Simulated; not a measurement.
**Lu2Se3: what a guessed cell relaxes into**

Aim: relax a trial structure of Lu2Se3 and see where it ends.

Method: DFT PBE, scalar-relativistic, plane waves, PAW.

## 1. The starting structure

The structure is cubic, space group Pm-3m (No. 221). Conventional cell: a = 5.207 Å, b = 5.207 Å, c = 5.207 Å, α = 90.00°, β = 90.00°, γ = 90.00°. Lu (site symmetry m-3m) is surrounded by 6 Se at 2.60 Å. Around Lu (site symmetry m-3m) lie 12 Se at 3.68 Å. Se (site symmetry 4/mmm) is surrounded by 6 Lu at 2.60 to 3.68 Å.

Coordinates:

```cif
data_structure
_symmetry_space_group_name_H-M 'Pm-3m'
_symmetry_Int_Tables_number 221
_cell_length_a 5.2068
_cell_length_b 5.2068
_cell_length_c 5.2068
_cell_angle_alpha 90.000
_cell_angle_beta 90.000
_cell_angle_gamma 90.000
_cell_volume 141.16
loop_
_atom_site_label
_atom_site_type_symbol
_atom_site_symmetry_multiplicity
_atom_site_Wyckoff_symbol
_atom_site_fract_x
_atom_site_fract_y
_atom_site_fract_z
_atom_site_occupancy
Lu1 Lu 1 a 0.00000 0.00000 0.00000 1
Lu2 Lu 1 b 0.50000 0.50000 0.50000 1
Se1 Se 3 d 0.50000 0.00000 0.00000 1
```

The cell is invented: random cell by space group and Wyckoff sites (Pm-3m, No. 221). Lengths come from tabulated atomic sizes and are only a guess.

## 2. Probe: one point on a coarse mesh

File input.yaml:

```yaml
crystal:
  lattice:
    - [5.20679135, 0.0, 0.0]
    - [0.0, 5.20679135, 0.0]
    - [0.0, 0.0, 5.20679135]
  atoms:
    - { symbol: Lu, position: [0.0, 0.0, 0.0] }
    - { symbol: Lu, position: [0.5, 0.5, 0.5] }
    - { symbol: Se, position: [0.5, 0.0, 0.0] }
    - { symbol: Se, position: [0.0, 0.5, 0.0] }
    - { symbol: Se, position: [0.0, 0.0, 0.5] }
basis:
  ecutwfc: 420
kpoints:
  mp_grid: { grid: [4, 4, 4] }
hamiltonian:
  xc: pbe
scf:
  occupations: { method: gaussian, width: 0.1 }
  lower_state_search: "off"
output:
  forces: true
  stress: true
  eigenvalues: true
```

Started as:

```
> dft run input.yaml --threads 1 --pin off --max-ram 2048MiB --backend cpu --events-out ev --progress --plain --runs-dir out
```

What it wrote (excerpt; [...] marks lines left out):

```text
Warning: RAYON_NUM_THREADS=1 ignored (pool sized by the plan → 1); use --threads N
[...]
Pseudopotentials: kind: paw
Pseudopotential: Lu, paw, valence charge 25, recommended cutoff 420 eV (normal), Lu.paw
Pseudopotential: Se, paw, valence charge 16, recommended cutoff 420 eV (normal), Se.paw
Functional definition: PBE
[...]
Crystal: 5 atoms, lattice volume = 141.160 Å³
Basis set: ecut = 420 eV, 2777 PW (Γ), exchange–correlation on 72×72×72 points (8 copies of the dense FFT grid, shifted against one another)
Bands: 59, of which v1, the nominal top of the filled ones, is band 49 counted from 1 (48 counted from 0)
Symmetry: 48 space group operations
Space group: Pm-3m (ITA 221), of the structure as read, at distance tolerance 5.2e-5 Å
k-points: 10 of 64
[...]
SCF iter   1: F=—  HF=-45876.506381 eV  |F-HF|=—  |Δ(HF+E_count)|=         —  Δρ=3.20e-3  dr2=4.70e-2  ethr=1.77e-3  ⟨swp⟩=6.3  Hψ=2313  notcnv=0
[...]
SCF iter   9: F=-45876.494176 eV  HF=-45876.494176 eV  |F-HF|=4.23e-8  |Δ(HF+E_count)|=   3.63e-7  Δρ=4.98e-6  dr2=4.89e-8  ethr=1.02e-10  ⟨swp⟩=10.3  Hψ=3681  notcnv=0
[...]
SCF converged after 9 iterations
Free energy (F): -45876.494176 eV
[...]
E sigma→0 (E₀):  -45876.491068 eV
Entropy (-TS):   -0.006216 eV (-1.243 meV/atom)
Fermi energy:    9.764052 eV
[...]
--- Forces (eV/Å), atoms counted from 1 ---
  atom   1  Lu    -0.00000000     0.00000000     0.00000000
  atom   2  Lu     0.00000000    -0.00000000    -0.00000000
  atom   3  Se     0.00000000    -0.00000000    -0.00000000
  atom   4  Se     0.00000000     0.00000000    -0.00000000
  atom   5  Se     0.00000000    -0.00000000     0.00000000
[...]
--- Stress (GPa, compression-positive) ---
        1.359563       0.000000       0.000000
        0.000000       1.359563      -0.000000
        0.000000      -0.000000       1.359563
  P = ⅓ Tr σ = 1.3596 GPa (13.596 kbar)
--- Band table (eV; the first three rows and the last of 10) ---
[...]
```

Wall time 8 s (1 thread of Arm Neoverse V1, shared host); peak memory 0.4 GiB.

Read-out: pressure 1.4 GPa, largest force 0.00 eV/Å, gap on this mesh none (metal). A guess like this is first relaxed loosely on the coarse mesh.

## 3. Rough relaxation on the coarse mesh

input.yaml: that of step 2 with these lines changed.

```diff
@@ -24 +24,6 @@
   eigenvalues: true
+relax:
+  adjacent_minimum: "off"
+  f_tol: 0.04
+  max_steps: 70
+  cell: { stress_tol: 0.4 }
```

Started as:

```
> dft run input.yaml --threads 1 --pin off --max-ram 2048MiB --backend cpu --events-out ev --progress --plain --runs-dir out
```

What it wrote:

```text
Warning: RAYON_NUM_THREADS=1 ignored (pool sized by the plan → 1); use --threads N
Engine: dft, aarch64-unknown-linux-gnu
Pseudopotentials: kind: paw
Pseudopotential: Lu, paw, valence charge 25, recommended cutoff 420 eV (normal), Lu.paw
Pseudopotential: Se, paw, valence charge 16, recommended cutoff 420 eV (normal), Se.paw
Functional definition: PBE
  parameter kappa = 0.804
  parameter beta = 0.06672455060314922
  exchange = pbe_x(kappa = kappa, mu = beta*pi^2/3)
  correlation = pbe_c(beta = beta)
Crystal: 5 atoms, lattice volume = 141.160 Å³
Basis set: ecut = 420 eV, 2777 PW (Γ), exchange–correlation on 72×72×72 points (8 copies of the dense FFT grid, shifted against one another)
Bands: 59, of which v1, the nominal top of the filled ones, is band 49 counted from 1 (48 counted from 0)
Symmetry: 48 space group operations
Space group: Pm-3m (ITA 221), of the structure as read, at distance tolerance 5.2e-5 Å
k-points: 10 of 64
Non-local potential: Lu, projectors of the file, l = 0: 3, l = 1: 2, l = 2: 2, l = 3: 3
Non-local potential: Se, projectors of the file, l = 0: 2, l = 1: 2, l = 2: 3, l = 3: 1
PAW form: soft (Blöchl's): semilocal exchange-correlation on the pseudo side does not see the compensation charge
PAW one-centre angular grid: Lu, 590 points (default); XC on 64 Gauss nodes
PAW one-centre angular grid: Se, 590 points (default); XC on 64 Gauss nodes
Initial density: superposition of atomic densities (neutral atoms: chi_scale 0, normalization atom), corrected by the library's trained network
Initial wavefunctions: pseudopotential atomic-orbital guess
Functional: x = pbe(κ = 0.804, μ = 0.2195149727645171), c = pbe(β = 0.06672455060314922)
SCF iter   1: F=—  HF=-45876.506372 eV  |F-HF|=—  |Δ(HF+E_count)|=         —  Δρ=3.20e-3  dr2=4.70e-2  ethr=1.77e-3  ⟨swp⟩=6.3  Hψ=2313  notcnv=0
preconditioner: auto → Resta (q_TF=auto, 2.567 Å⁻¹)  ε∞=8.8  [insulator: Δε(μ)=0.150 eV  Ē_g=8.065 eV  σ=0.100 eV  W_gap=0.59  n_scr=32 (ndim 8)  ℏωp=22.5 eV  f_vac=0.032  D(μ)=0.84/eV (n_scr^D=0)  ε∞_Penn≈8.8]
SCF iter   2: F=—  HF=-45876.496253 eV  |F-HF|=—  |Δ(HF+E_count)|=   1.01e-2  Δρ=1.25e-3  dr2=8.24e-3  ethr=4.79e-5  ⟨swp⟩=2.7  Hψ=1209  notcnv=0  defer=1
SCF iter   3: F=—  HF=-45876.495385 eV  |F-HF|=—  |Δ(HF+E_count)|=   8.68e-4  Δρ=8.60e-4  dr2=2.00e-3  ethr=8.41e-6  ⟨swp⟩=2.2  Hψ=873  notcnv=0  defer=1
SCF iter   4: F=—  HF=-45876.494396 eV  |F-HF|=—  |Δ(HF+E_count)|=   9.89e-4  Δρ=4.35e-4  dr2=4.62e-4  ethr=2.05e-6  ⟨swp⟩=2.6  Hψ=1117  notcnv=0  defer=1
SCF iter   5: F=—  HF=-45876.494365 eV  |F-HF|=—  |Δ(HF+E_count)|=   3.10e-5  Δρ=1.24e-4  dr2=5.84e-5  ethr=4.71e-7  ⟨swp⟩=2.0  Hψ=1169  notcnv=0  defer=3
SCF iter   6: F=—  HF=-45876.494173 eV  |F-HF|=—  |Δ(HF+E_count)|=   1.92e-4  Δρ=7.31e-5  dr2=7.81e-6  ethr=5.96e-8  ⟨swp⟩=2.1  Hψ=1046  notcnv=0  defer=3
SCF iter   7: F=—  HF=-45876.494177 eV  |F-HF|=—  |Δ(HF+E_count)|=   4.45e-6  Δρ=4.26e-5  dr2=2.66e-6  ethr=7.97e-9  ⟨swp⟩=3.0  Hψ=1317  notcnv=0  defer=3
SCF iter   8: F=—  HF=-45876.494175 eV  |F-HF|=—  |Δ(HF+E_count)|=   2.17e-6  Δρ=2.10e-5  dr2=6.31e-7  ethr=2.71e-9  ⟨swp⟩=3.0  Hψ=1236  notcnv=0  defer=3
SCF iter   9: F=-45876.494176 eV  HF=-45876.494176 eV  |F-HF|=4.24e-8  |Δ(HF+E_count)|=   3.63e-7  Δρ=4.96e-6  dr2=4.92e-8  ethr=1.02e-10  ⟨swp⟩=11.1  Hψ=3869  notcnv=0
SCF 1 converged in 9 iterations: F = -45876.494176 eV  dr2 = 4.92e-8
relax step   1: F+E_penalty+E_count = -45876.49417561 eV  Δ(F+E_penalty+E_count) = +0.000e0 eV  max|allowed force component| = 9.163e-28 eV/Å  Δτ_max = 0.0000 Å  P = +1.360 GPa  Ω = 141.160 Å³  (9 SCF iters, dr2 threshold 1.00e-7 eV, accepted)
Crystal: 5 atoms, lattice volume = 145.738 Å³
Basis set: ecut = 420 eV, 2897 PW (Γ), exchange–correlation on 72×72×72 points (8 copies of the dense FFT grid, shifted against one another)
Initial density: handed on by an earlier stage of this run
Initial wavefunctions: those handed on with the density
iter 1 solved again at ethr=2.45e-5 eV; its pass at ethr=3.10e-3 eV (dr2=2.40e-2 eV) is discarded
SCF iter   1: F=—  HF=-45876.513479 eV  |F-HF|=—  |Δ(HF+E_count)|=         —  Δρ=2.57e-3  dr2=2.35e-2  ethr=2.45e-5  ⟨swp⟩=2.1  Hψ=3186  notcnv=0
preconditioner: auto → LDOS  [insulator: Δε(μ)=0.148 eV  Ē_g=7.938 eV  σ=0.100 eV  W_gap=0.66  n_scr=32 (ndim 8)  ℏωp=22.2 eV  f_vac=0.044  D(μ)=1.25/eV (n_scr^D=6)  ε∞_Penn≈8.8  β→1.0]
SCF iter   2: F=—  HF=-45876.517396 eV  |F-HF|=—  |Δ(HF+E_count)|=   3.92e-3  Δρ=3.47e-3  dr2=3.44e-2  ethr=2.40e-5  ⟨swp⟩=3.7  Hψ=1516  notcnv=0  defer=1
SCF iter   3: F=—  HF=-45876.505513 eV  |F-HF|=—  |Δ(HF+E_count)|=   1.19e-2  Δρ=5.26e-4  dr2=6.51e-4  ethr=2.40e-5  ⟨swp⟩=3.0  Hψ=1363  notcnv=0  defer=18
SCF iter   4: F=—  HF=-45876.505128 eV  |F-HF|=—  |Δ(HF+E_count)|=   3.85e-4  Δρ=2.41e-4  dr2=5.90e-5  ethr=6.65e-7  ⟨swp⟩=3.0  Hψ=1494  notcnv=0  defer=18
SCF iter   5: F=—  HF=-45876.504939 eV  |F-HF|=—  |Δ(HF+E_count)|=   1.89e-4  Δρ=8.93e-5  dr2=1.39e-5  ethr=6.02e-8  ⟨swp⟩=3.0  Hψ=1278  notcnv=0  defer=18
SCF iter   6: F=—  HF=-45876.504935 eV  |F-HF|=—  |Δ(HF+E_count)|=   3.83e-6  Δρ=2.39e-5  dr2=9.30e-7  ethr=1.42e-8  ⟨swp⟩=3.0  Hψ=1262  notcnv=0  defer=18
SCF iter   7: F=-45876.504935 eV  HF=-45876.504935 eV  |F-HF|=9.76e-8  |Δ(HF+E_count)|=   1.01e-8  Δρ=1.02e-5  dr2=1.06e-7  ethr=5.10e-10  ⟨swp⟩=13.2  Hψ=3777  notcnv=0
SCF 2 converged in 7 iterations: F = -45876.504935 eV  dr2 = 1.06e-7
relax step   2: F+E_penalty+E_count = -45876.50493479 eV  Δ(F+E_penalty+E_count) = -1.076e-2 eV  max|allowed force component| = 3.032e-29 eV/Å  Δτ_max = 0.0000 Å  P = -0.495 GPa  Ω = 145.738 Å³  energy of the carried Pulay correction = -8.650e-4 eV  (7 SCF iters, dr2 threshold 5.00e-7 eV, accepted)
Crystal: 5 atoms, lattice volume = 144.488 Å³
Basis set: ecut = 420 eV, 2801 PW (Γ), exchange–correlation on 72×72×72 points (8 copies of the dense FFT grid, shifted against one another)
iter 1 solved again at ethr=2.04e-6 eV; its pass at ethr=3.10e-3 eV (dr2=2.00e-3 eV) is discarded
SCF iter   1: F=—  HF=-45876.507975 eV  |F-HF|=—  |Δ(HF+E_count)|=         —  Δρ=6.90e-4  dr2=1.67e-3  ethr=2.04e-6  ⟨swp⟩=3.0  Hψ=2832  notcnv=0
preconditioner: auto → LDOS  [insulator: Δε(μ)=0.156 eV  Ē_g=8.011 eV  σ=0.100 eV  W_gap=0.71  n_scr=32 (ndim 8)  ℏωp=22.3 eV  f_vac=0.037  D(μ)=1.41/eV (n_scr^D=6)  ε∞_Penn≈8.7  β→1.0]
SCF iter   2: F=—  HF=-45876.508213 eV  |F-HF|=—  |Δ(HF+E_count)|=   2.38e-4  Δρ=8.97e-4  dr2=2.26e-3  ethr=1.70e-6  ⟨swp⟩=3.0  Hψ=1218  notcnv=0
SCF iter   3: F=—  HF=-45876.507407 eV  |F-HF|=—  |Δ(HF+E_count)|=   8.05e-4  Δρ=1.44e-4  dr2=4.20e-5  ethr=1.70e-6  ⟨swp⟩=3.0  Hψ=1208  notcnv=0
SCF iter   4: F=—  HF=-45876.507183 eV  |F-HF|=—  |Δ(HF+E_count)|=   2.24e-4  Δρ=6.14e-5  dr2=4.06e-6  ethr=4.28e-8  ⟨swp⟩=3.0  Hψ=1556  notcnv=0
SCF iter   5: F=—  HF=-45876.507184 eV  |F-HF|=—  |Δ(HF+E_count)|=   9.64e-7  Δρ=2.38e-5  dr2=8.02e-7  ethr=4.14e-9  ⟨swp⟩=3.0  Hψ=1223  notcnv=0
SCF iter   6: F=-45876.507184 eV  HF=-45876.507184 eV  |F-HF|=1.26e-7  |Δ(HF+E_count)|=   2.18e-7  Δρ=6.45e-6  dr2=5.87e-8  ethr=5.10e-10  ⟨swp⟩=10.4  Hψ=3546  notcnv=0
SCF 3 converged in 6 iterations: F = -45876.507184 eV  dr2 = 5.87e-8
relax step   3: F+E_penalty+E_count = -45876.50718411 eV  Δ(F+E_penalty+E_count) = -2.249e-3 eV  max|allowed force component| = 2.398e-29 eV/Å  Δτ_max = 0.0000 Å  P = -0.018 GPa  Ω = 144.488 Å³  energy of the carried Pulay correction = -6.315e-4 eV  (6 SCF iters, dr2 threshold 5.00e-7 eV, accepted)
Initial wavefunctions: pseudopotential atomic-orbital guess (no wavefunctions were taken with the density)
iter 1 solved again at ethr=5.93e-8 eV; its pass at ethr=3.10e-3 eV (dr2=5.81e-5 eV) is discarded
SCF iter   1: F=—  HF=-45876.504256 eV  |F-HF|=—  |Δ(HF+E_count)|=         —  Δρ=4.13e-4  dr2=6.90e-6  ethr=5.93e-8  ⟨swp⟩=4.9  Hψ=4714  notcnv=0
preconditioner: auto → LDOS  [insulator: Δε(μ)=0.155 eV  Ē_g=7.999 eV  σ=0.100 eV  W_gap=0.70  n_scr=32 (ndim 8)  ℏωp=22.3 eV  f_vac=0.038  D(μ)=1.36/eV (n_scr^D=6)  ε∞_Penn≈8.8  β→1.0]
SCF iter   2: F=—  HF=-45876.507835 eV  |F-HF|=—  |Δ(HF+E_count)|=   3.58e-3  Δρ=2.82e-5  dr2=2.87e-6  ethr=7.04e-9  ⟨swp⟩=2.5  Hψ=1016  notcnv=0
SCF iter   3: F=—  HF=-45876.507831 eV  |F-HF|=—  |Δ(HF+E_count)|=   3.84e-6  Δρ=2.69e-5  dr2=6.96e-7  ethr=2.93e-9  ⟨swp⟩=3.0  Hψ=1183  notcnv=0
SCF iter   4: F=—  HF=-45876.507833 eV  |F-HF|=—  |Δ(HF+E_count)|=   2.74e-6  Δρ=6.26e-6  dr2=8.91e-8  ethr=7.11e-10  ⟨swp⟩=3.0  Hψ=1396  notcnv=0
SCF iter   5: F=—  HF=-45876.507834 eV  |F-HF|=—  |Δ(HF+E_count)|=   2.83e-7  Δρ=2.05e-6  dr2=3.22e-9  ethr=9.09e-11  ⟨swp⟩=2.0  Hψ=872  notcnv=0
SCF iter   6: F=—  HF=-45876.507834 eV  |F-HF|=—  |Δ(HF+E_count)|=   4.95e-8  Δρ=9.50e-7  dr2=1.04e-9  ethr=3.27e-12  ⟨swp⟩=7.5  Hψ=3188  notcnv=0
SCF iter   7: F=-45876.507834 eV  HF=-45876.507834 eV  |F-HF|=2.91e-10  |Δ(HF+E_count)|=   2.38e-9  Δρ=2.29e-7  dr2=6.01e-11  ethr=1.06e-12  ⟨swp⟩=5.6  Hψ=2466  notcnv=0
SCF 4 converged in 7 iterations: F = -45876.507834 eV  dr2 = 6.01e-11
relax step   4: F+E_penalty+E_count = -45876.50783375 eV  Δ(F+E_penalty+E_count) = -6.496e-4 eV  max|allowed force component| = 1.384e-29 eV/Å  Δτ_max = 0.0000 Å  P = -0.016 GPa  Ω = 144.488 Å³  stress off target by 1.56e-2 GPa  SCF on the basis re-selected at this cell (its energy is not comparable with the rows above)  (7 SCF iters)
basis re-selected at this cell: Δ(F+E_penalty+E_count) = -6.496e-4 eV, ΔP = +0.003 GPa vs the last step (what re-selecting the basis moved, of the pressure what is left beyond the Pulay correction that the steps carried, after the strain that the cell walked since its last selection, with what the two solves' SCF thresholds leave and, on support functions, any second-order correction that the steps lacked; it is no measure of the basis error at this ecutwfc). This SCF's stress stands 1.56e-2 GPa from its target on what of the cell is left free (relax.cell.stress_tol is 4.00e-1 GPa) and its largest allowed force component is 1.38e-29 eV/Å (relax.f_tol is 4.00e-2 eV/Å): within both
SCF converged after 7 iterations
Free energy (F): -45876.507834 eV
Harris-Foulkes:  -45876.507834 eV  (|F-HF|=2.91e-10)
Internal energy: -45876.501013 eV  (E = F + TS)
E sigma→0 (E₀):  -45876.504423 eV
Entropy (-TS):   -0.006821 eV (-1.364 meV/atom)
Fermi energy:    9.426284 eV
--- Per-component energies (eV) ---
  E_band       = -1324.961914
  E_kinetic    = 1187.590657
  E_local      = -22578.435255  (includes V_loc(G=0)·N_el)
  E_nonlocal   = -636.962196
  E_hartree    = 10071.596746
  E_xc         = -748.310975
  E_vxc        = -810.091019  (∫ρ·V_xc dr)
  E_paw        = -20478.725946  (= ΣΔE_a)
  E_vpaw       = 1369.743383  (= ΣTr[D̂ρ^β])
  E_aug_tail   = -0.001688  (compensation charges beyond the density's cutoff)
  E_ewald      = -12693.252357
  E_smearing   = -0.006821  (= −TS)
  E_closure    = -0.000000  (closes the sum)
  Σ components = -45876.507834   (vs F -45876.507834, Δ=0.00e0)
--- Forces (eV/Å), atoms counted from 1 ---
  atom   1  Lu    -0.00000000    -0.00000000    -0.00000000
  atom   2  Lu     0.00000000     0.00000000     0.00000000
  atom   3  Se    -0.00000000     0.00000000    -0.00000000
  atom   4  Se    -0.00000000     0.00000000    -0.00000000
  atom   5  Se     0.00000000     0.00000000    -0.00000000
  max |Σ_I F_I| component: 1.49e-29 eV/Å
--- Stress (GPa, compression-positive) ---
       -0.015617       0.000000      -0.000000
        0.000000      -0.015617      -0.000000
       -0.000000      -0.000000      -0.015617
  P = ⅓ Tr σ = -0.0156 GPa (-0.156 kbar)
--- Band table (eV; the first three rows and the last of 10) ---
  k-point 0: bands = ["-49.6616", "-45.8641", "-37.4369", "-37.4369", "-37.4369", "-37.4368", "-37.4368", "-37.4362", "-37.3827", "-37.3827", "-37.3827", "-37.3813", "-37.3813", "-37.3813", "-37.3753", "-37.3753", "-37.3740", "-20.1764", "-20.1764", "-20.1764", "-16.6897", "-16.6897", "-16.6897", "-3.6162", "-2.5249", "-2.5249", "1.6800", "1.6800", "1.6800", "1.6806", "1.6806", "1.6806", "1.6838", "5.3029", "5.3029", "5.3029", "5.3592", "5.3592", "5.3592", "5.3934", "6.1901", "6.1901", "6.1901", "8.2872", "8.2872", "8.2872", "8.5777", "9.2073", "9.2073", "9.2073", "10.1401", "10.1401", "10.2013", "10.2013", "10.2013", "12.1790", "12.1790", "12.1790", "14.3264"]
  k-point 1: bands = ["-49.6616", "-45.8639", "-37.4369", "-37.4369", "-37.4369", "-37.4368", "-37.4367", "-37.4363", "-37.3827", "-37.3825", "-37.3825", "-37.3815", "-37.3815", "-37.3813", "-37.3756", "-37.3753", "-37.3743", "-20.1770", "-20.1764", "-20.1764", "-16.6964", "-16.6894", "-16.6894", "-3.4469", "-2.5206", "-2.5142", "1.6803", "1.6803", "1.6804", "1.6811", "1.6811", "1.6817", "1.6836", "5.3036", "5.3036", "5.3080", "5.3541", "5.3642", "5.3642", "5.3928", "5.7838", "6.3081", "6.3081", "7.4411", "7.6561", "7.6561", "7.7374", "8.9732", "8.9732", "9.9775", "10.3670", "10.4459", "10.9530", "11.0655", "11.0655", "11.9069", "12.9588", "12.9588", "14.2722"]
  k-point 2: bands = ["-49.6616", "-45.8638", "-37.4369", "-37.4369", "-37.4369", "-37.4368", "-37.4366", "-37.4364", "-37.3827", "-37.3820", "-37.3820", "-37.3820", "-37.3820", "-37.3813", "-37.3760", "-37.3753", "-37.3745", "-20.1776", "-20.1763", "-20.1763", "-16.7031", "-16.6890", "-16.6890", "-3.2548", "-2.5308", "-2.5034", "1.6802", "1.6804", "1.6804", "1.6817", "1.6817", "1.6834", "1.6835", "5.2839", "5.3042", "5.3042", "5.3483", "5.3685", "5.3685", "5.3923", "5.7764", "6.1974", "6.5728", "6.5728", "7.0337", "7.0337", "7.3786", "8.8460", "8.8460", "10.6111", "10.7994", "11.5611", "11.5943", "11.6944", "11.8247", "11.8247", "12.2622", "13.8980", "13.8980"]
  k-point 9: bands = ["-49.6616", "-45.8632", "-37.4371", "-37.4368", "-37.4368", "-37.4366", "-37.4366", "-37.4366", "-37.3822", "-37.3822", "-37.3822", "-37.3819", "-37.3819", "-37.3819", "-37.3759", "-37.3759", "-37.3759", "-20.1774", "-20.1774", "-20.1774", "-16.7015", "-16.7015", "-16.7015", "-2.4617", "-2.4617", "-2.4617", "1.6807", "1.6807", "1.6807", "1.6813", "1.6813", "1.6813", "1.6818", "4.2831", "5.3890", "5.3899", "5.3899", "5.3899", "5.4014", "5.4014", "5.4014", "5.4665", "5.4665", "5.4665", "6.6023", "6.6023", "8.6919", "9.4811", "9.4811", "9.4811", "10.6765", "10.6765", "10.6765", "11.0764", "11.0764", "14.3354", "14.3354", "14.3354", "16.3591"]
--- Relaxed structure (3 steps of the walk, 3 accepted, 1 SCFs on fresh bases) ---
  F+E_penalty+E_count = -45876.50783375 eV   max|allowed force component| = 1.384e-29 eV/Å   (the final SCF, on the basis selected at the relaxed cell)
  cell:  # Å, volume = 144.4877 Å³
    - [5.2473931716028765, -2.307103579213876e-34, -4.49383653690355e-34]
    - [-2.307103579213876e-34, 5.2473931716028765, 0.0]
    - [-4.49383653690355e-34, 0.0, 5.2473931716028765]
  atoms:
    - { symbol: Lu, position: [-5.462013666461543e-34, 4.364679092388238e-34, -2.0343843227162862e-35] }
    - { symbol: Lu, position: [0.5, 0.5, 0.5] }
    - { symbol: Se, position: [0.5, -4.389338296299447e-34, -8.014241271333087e-36] }
    - { symbol: Se, position: [4.031779839588159e-34, 0.5, 1.6644962640438594e-35] }
    - { symbol: Se, position: [4.2783718787058776e-34, 6.657985056182342e-35, 0.5] }
```

Wall time 31 s (1 thread of Arm Neoverse V1, shared host); peak memory 0.42 GiB.

The steps of the relaxation:

```
step  E - E(step 1) (eV/cell)  largest force component (eV/Å)  pressure (GPa)  volume (Å³)
   1                   0.0000                          0.0000            1.36       141.16
   2                  -0.0108                          0.0000           -0.49       145.74
   3                  -0.0130                          0.0000           -0.02       144.49
   4                  -0.0137                          0.0000           -0.02       144.49
```

Step 1 is the start. Step 4 repeats the geometry before it on a plane-wave basis chosen anew for that cell, so its energy need not be comparable with the rows above.

|  | before | after | change |
| --- | --- | --- | --- |
| a (Å) | 5.207 | 5.247 | +0.8 % |
| b (Å) | 5.207 | 5.247 | +0.8 % |
| c (Å) | 5.207 | 5.247 | +0.8 % |
| volume (Å³/atom) | 28.23 | 28.90 | +2.4 % |
| shortest distance (Å) | 2.603 | 2.624 | +0.8 % |
| space group (0.01 Å) | Pm-3m | Pm-3m | same |

Forces and stress were held to the start's 48 operations: a distortion of lower symmetry was not tested.

(Continued in part 2 of 2.)
